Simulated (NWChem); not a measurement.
**the pair GeNH2F···CH3Cl: a chain of runs**

We compute the energy (singlet CH5ClFGeN, SVWN5/3-21G), then a single-point energy (singlet GeNH2F, SVWN5/3-21G), then the energy (singlet CH3Cl, SVWN5/3-21G), then a single-point energy (singlet GeNH2F, SVWN5/3-21G), then the energy (singlet CH3Cl, SVWN5/3-21G) of CH5ClFGeN and its partners. 

Program for the calculation: NWChem 7.3.0.

**1. The structure to begin with**

CH5ClFGeN has 10 atoms, charge 0, and is taken as a singlet. The two molecules were placed rigidly side by side, at 1 times their contact distance; the pair isn't optimised.

Bond lengths: N1–Ge2 1.811 Å, Ge2–F3 1.768 Å, C6–Cl7 1.773 Å, N1–H4 1.008 Å, N1–H5 1.010 Å, C6–H8 1.087 Å, C6–H9 1.088 Å, C6–H10 1.088 Å. Angles: N1–Ge2–F3 94.5°, Ge2–N1–H4 124.0°, Ge2–N1–H5 122.7°, Cl7–C6–H8 108.7°, Cl7–C6–H9 108.7°, Cl7–C6–H10 108.6°, H4–N1–H5 113.3°, H8–C6–H9 110.3°, H8–C6–H10 110.3°, H9–C6–H10 110.3°.

**2. The energy at SVWN5/3-21G (run 1)**

The input, ch5clfgen.nw:

```
START ch5clfgen
TITLE "CH5ClFGeN energy"
memory total 2200 mb

GEOMETRY units bohr noautosym nocenter noautoz
 N  -0.92165723  0.68468557 -0.37121780
 Ge  0.80139505 -0.54892764  2.31578378
 F   3.00141421 -2.24722451  0.46063964
 H  -2.43797347  1.82796987 -0.23118909
 H  -0.44317857  0.28349671 -2.17401652
 C  -7.45236174 -6.45619261  4.97888032
 Cl -5.43283033 -4.26770079  3.44351564
 H  -8.74215651 -7.24768550  3.58857101
 H  -8.50231247 -5.46669422  6.44251100
 H  -6.30087602 -7.94202757  5.80949054
END

BASIS spherical bse
 N library 3-21G
 Ge library 3-21G
 F library 3-21G
 H library 3-21G
 C library 3-21G
 Cl library 3-21G
END

DFT
 xc slater vwn_5
 grid fine
 convergence energy 1e-08
 maxiter 100
 mulliken
 print low
END

TASK dft energy
```

Run with:

```
$ nwchem ch5clfgen.nw > ch5clfgen.out
```

What it wrote:

```text
[...]
 d= 0,ls=0.0,diis     1  -2713.3795066506 -3.10D+03  3.63D-02  1.61D+00     0.6
[...]
 d= 0,ls=0.0,diis    12  -2713.5287111727 -7.37D-09  7.50D-07  6.39D-09     3.9
         Total DFT energy =    -2713.528711172654
      One electron energy =    -4565.534107369189
           Coulomb energy =     1586.838715689995
    Exchange-Corr. energy =     -125.717474396177
 Nuclear repulsion energy =      390.884154902716
[...]
      Total Density - Mulliken Population Analysis
     ---------------------------------------------
    Atom       Charge   Shell Charges
 -----------   ------   -------------------------------------------------------
    1 N    7     7.85   1.98  0.37  1.87  1.29  2.33
    2 Ge  32    31.43   2.00  2.00  5.99  2.00  5.93  1.02  1.13  0.83  0.58  9.96
    3 F    9     9.35   1.98  0.44  2.48  1.54  2.91
    4 H    1     0.68   0.43  0.25
    5 H    1     0.68   0.43  0.25
    6 C    6     6.87   1.98  0.36  1.67  1.22  1.63
    7 Cl  17    16.97   2.00  1.95  5.89  1.19  3.08  0.79  2.07
    8 H    1     0.72   0.44  0.28
    9 H    1     0.72   0.44  0.28
   10 H    1     0.72   0.44  0.27
[...]
```

It took 4.5 s on 1 thread of Intel Xeon 6975P-C (Granite Rapids), shared host; peak memory 0.12 GiB.

**3. GeNH2F: the energy at SVWN5/3-21G (run 2)**

The input, fgeh2n.nw:

```
start fgeh2n
title "FGeH2N"
memory total 2200 mb

geometry units au noautosym nocenter noautoz
  N   -0.92165723   0.68468557  -0.37121780
  Ge   0.80139505  -0.54892764   2.31578378
  F    3.00141421  -2.24722451   0.46063964
  H   -2.43797347   1.82796987  -0.23118909
  H   -0.44317857   0.28349671  -2.17401652
end

basis spherical bse
  * library 3-21G
end

dft
  xc slater vwn_5
  mult 1
  grid fine
  convergence energy 1e-08
  maxiter 100
  mulliken
  print low
end

task dft energy
```

Run with:

```
$ nwchem fgeh2n.nw > fgeh2n.out
```

What it wrote:

```text
[...]
 d= 0,ls=0.0,diis     1  -2217.6153003293 -2.41D+03  5.48D-02  1.13D+00     0.3
[...]
 d= 0,ls=0.0,diis    12  -2217.7294941553 -7.78D-11  6.20D-08  2.54D-12     1.6
         Total DFT energy =    -2217.729494155278
      One electron energy =    -3475.840870956397
           Coulomb energy =     1162.422114131018
    Exchange-Corr. energy =      -92.894520862210
 Nuclear repulsion energy =      188.583783532311
[...]
      Total Density - Mulliken Population Analysis
     ---------------------------------------------
    Atom       Charge   Shell Charges
 -----------   ------   -------------------------------------------------------
    1 N    7     7.85   1.98  0.37  1.88  1.29  2.33
    2 Ge  32    31.43   2.00  2.00  5.99  2.00  5.93  1.02  1.13  0.83  0.57  9.96
    3 F    9     9.35   1.98  0.44  2.48  1.54  2.91
    4 H    1     0.68   0.43  0.25
    5 H    1     0.68   0.43  0.25
[...]
```

Run time: 2.2 s. Hardware: 1 thread of Intel Xeon 6975P-C (Granite Rapids), shared host; peak memory 0.11 GiB.

**4. CH3Cl: the energy at SVWN5/3-21G (run 3)**

The input, run.nw:

```
start run
memory total 2200 mb

geometry units angstrom noautosym nocenter noautoz
  C     -3.943620    -3.416470     2.634710
  Cl    -2.874930    -2.258370     1.822230
  H     -4.626150    -3.835310     1.898990
  H     -4.499230    -2.892850     3.409230
  H     -3.334280    -4.202740     3.074250
end

basis spherical bse
  * library 3-21G
end

dft
  xc slater vwn_5
  grid fine
  convergence energy 1e-08
  iterations 100
  mulliken
  print low
end

task dft
```

Run with:

```
$ nwchem run.nw > run.out
```

What it wrote:

```text
[...]
 d= 0,ls=0.0,diis     1   -495.7581307743 -5.47D+02  3.65D-02  4.83D-01     0.2
[...]
 d= 0,ls=0.0,diis     8   -495.7951123721  1.21D-10  1.09D-06  1.99D-09     0.6
         Total DFT energy =     -495.795112372114
      One electron energy =     -787.844751362161
           Coulomb energy =      273.334983077518
    Exchange-Corr. energy =      -32.823644480205
 Nuclear repulsion energy =       51.538300392735
[...]
      Total Density - Mulliken Population Analysis
     ---------------------------------------------
    Atom       Charge   Shell Charges
 -----------   ------   -------------------------------------------------------
    1 C    6     6.86   1.98  0.36  1.67  1.22  1.63
    2 Cl  17    16.97   2.00  1.95  5.89  1.18  3.07  0.80  2.07
    3 H    1     0.72   0.44  0.28
    4 H    1     0.72   0.44  0.28
    5 H    1     0.72   0.44  0.28
[...]
```

It took 1.1 s on 1 thread of Intel Xeon 6975P-C (Granite Rapids), shared host; peak memory 0.11 GiB.

**5. GeNH2F among ghost functions: a single-point energy at SVWN5/3-21G (with ghost functions) (run 4)**

The input, test.nw:

```
start test
memory stack 880 mb heap 220 mb global 1100 mb
geometry units angstrom noautosym nocenter noautoz
  N       -0.487720       0.362320      -0.196440
  Ge       0.424080      -0.290480       1.225460
  F        1.588280      -1.189180       0.243760
  H       -1.290120       0.967320      -0.122340
  H       -0.234520       0.150020      -1.150440
  bqC     -3.943620    -3.416470     2.634710
  bqCl    -2.874930    -2.258370     1.822230
  bqH     -4.626150    -3.835310     1.898990
  bqH     -4.499230    -2.892850     3.409230
  bqH     -3.334280    -4.202740     3.074250
end
basis "ao basis" spherical bse
  N library 3-21G
  Ge library 3-21G
  F library 3-21G
  H library 3-21G
  bqC library C 3-21G
  bqCl library Cl 3-21G
  bqH library H 3-21G
end
dft
  xc slater vwn_5
  grid fine
  convergence energy 1e-08
  iterations 100
  mulliken
  print low
end
task dft
```

Run with:

```
$ nwchem test.nw > test.out
```

What it wrote:

```text
[...]
 d= 0,ls=0.0,diis     1  -2217.6163434651 -2.41D+03  3.34D-02  1.13D+00     0.6
[...]
 d= 0,ls=0.0,diis    12  -2217.7304175167 -6.78D-11  3.89D-08  2.60D-12     3.7
         Total DFT energy =    -2217.730417516727
      One electron energy =    -3475.819916833207
           Coulomb energy =     1162.398732557467
    Exchange-Corr. energy =      -92.893030519055
 Nuclear repulsion energy =      188.583797278067
[...]
      Total Density - Mulliken Population Analysis
     ---------------------------------------------
    Atom       Charge   Shell Charges
 -----------   ------   -------------------------------------------------------
    1 N    7     7.86   1.98  0.37  1.87  1.29  2.33
    2 Ge  32    31.43   2.00  2.00  5.99  2.00  5.93  1.02  1.13  0.83  0.57  9.96
    3 F    9     9.35   1.98  0.44  2.48  1.54  2.91
    4 H    1     0.68   0.43  0.25
    5 H    1     0.68   0.43  0.25
    6 X    0     0.00  -0.00 -0.00 -0.00 -0.00  0.00
    7 X    0     0.00   0.00  0.00 -0.00 -0.00 -0.00  0.00  0.00
    8 X    0     0.00  -0.00  0.00
    9 X    0     0.00  -0.00  0.00
   10 X    0     0.00  -0.00  0.00
[...]
```

Run time: 4.5 s. Hardware: 1 thread of Intel Xeon 6975P-C (Granite Rapids), shared host; peak memory 0.12 GiB.

**6. CH3Cl among ghost functions: the energy at SVWN5/3-21G (with ghost functions) (run 5)**

The input, test.nw:

```
start test
memory total 2200 mb
geometry units au noautosym nocenter noautoz
C     -7.45236174    -6.45619261     4.97888032
Cl    -5.43283033    -4.26770079     3.44351564
H     -8.74215651    -7.24768550     3.58857101
H     -8.50231247    -5.46669422     6.44251100
H     -6.30087602    -7.94202757     5.80949054
bqN     -0.921657     0.684686    -0.371218
bqGe     0.801395    -0.548928     2.315784
bqF      3.001414    -2.247225     0.460640
bqH     -2.437973     1.827970    -0.231189
bqH     -0.443179     0.283497    -2.174017
end
basis spherical bse
C library 3-21G
Cl library 3-21G
H library 3-21G
bqN library N 3-21G
bqGe library Ge 3-21G
bqF library F 3-21G
bqH library H 3-21G
end
dft
xc slater vwn_5
mult 1
grid fine
convergence energy 1e-08
maxiter 100
mulliken
noprint "final vectors analysis"
end
task dft energy
```

Run with:

```
$ nwchem test.nw > test.out
```

What it wrote:

```text
[...]
          Wavefunction type:  closed shell.
          No. of atoms     :    10
          No. of electrons :    26
[...]
          Charge           :     0
          Spin multiplicity:     1
[...]
          AO basis - number of functions:    72
[...]
              XC Information
              --------------
                        Slater Exchange Functional  1.000 local
                      VWN V Correlation Functional  1.000 local
[...]
 d= 0,ls=0.0,diis     1   -495.7592271734 -5.47D+02  1.43D-02  4.84D-01     0.6
[...]
 d= 0,ls=0.0,diis     8   -495.7962774738  1.14D-10  4.15D-07  1.91D-09     2.4
         Total DFT energy =     -495.796277473759
      One electron energy =     -787.819841398507
           Coulomb energy =      273.306528327083
    Exchange-Corr. energy =      -32.821261142081
 Nuclear repulsion energy =       51.538296739745
[...]
      Total Density - Mulliken Population Analysis
     ---------------------------------------------
    Atom       Charge   Shell Charges
 -----------   ------   -------------------------------------------------------
    1 C    6     6.87   1.98  0.36  1.67  1.22  1.63
    2 Cl  17    16.96   2.00  1.95  5.89  1.19  3.08  0.80  2.06
    3 H    1     0.72   0.44  0.28
    4 H    1     0.72   0.44  0.28
    5 H    1     0.72   0.44  0.28
    6 X    0    -0.00   0.00  0.00 -0.00 -0.00 -0.00
    7 X    0     0.01  -0.00 -0.00 -0.00 -0.00 -0.00 -0.00 -0.00  0.00  0.00 -0.00
    8 X    0    -0.00   0.00  0.00 -0.00 -0.00 -0.00
    9 X    0     0.00  -0.00  0.00
   10 X    0    -0.00   0.00 -0.00
[...]
```

Wall time 3.3 s (1 thread of Intel Xeon 6975P-C (Granite Rapids), shared host); peak memory 0.12 GiB.

**7. Results**

```
                                                                                                                   quantity           value
                                                                                           run 1, SVWN5/3-21G: total energy  -2713.52871 Eh
                                                                                                       GeNH2F: total energy  -2217.72949 Eh
                                                                                                        CH3Cl: total energy   -495.79511 Eh
                                                                                 GeNH2F among ghost functions: total energy  -2217.73042 Eh
                                                                                  CH3Cl among ghost functions: total energy   -495.79628 Eh
                                                                                 CH3Cl among ghost functions: dipole moment          2.21 D
              interaction energy of the rigid parts GeNH2F and CH3Cl (parts in their own basis; closest atoms 3.89 Å apart)       -0.112 eV
interaction energy of the rigid parts GeNH2F and CH3Cl (parts in the whole basis, counterpoise; closest atoms 3.89 Å apart)       -0.055 eV
```

The interaction energy of the rigid parts GeNH2F and CH3Cl (parts in their own basis; closest atoms 3.89 Å apart) is −0.11 eV (−2.6 kcal/mol): the parts attract. Without counterpoise this holds the superposition error of the basis. The interaction energy of the rigid parts GeNH2F and CH3Cl (parts in the whole basis, counterpoise; closest atoms 3.89 Å apart) is −0.05 eV (−5.3 kJ/mol): the parts attract. The basis-set superposition error is 5.5 kJ/mol.
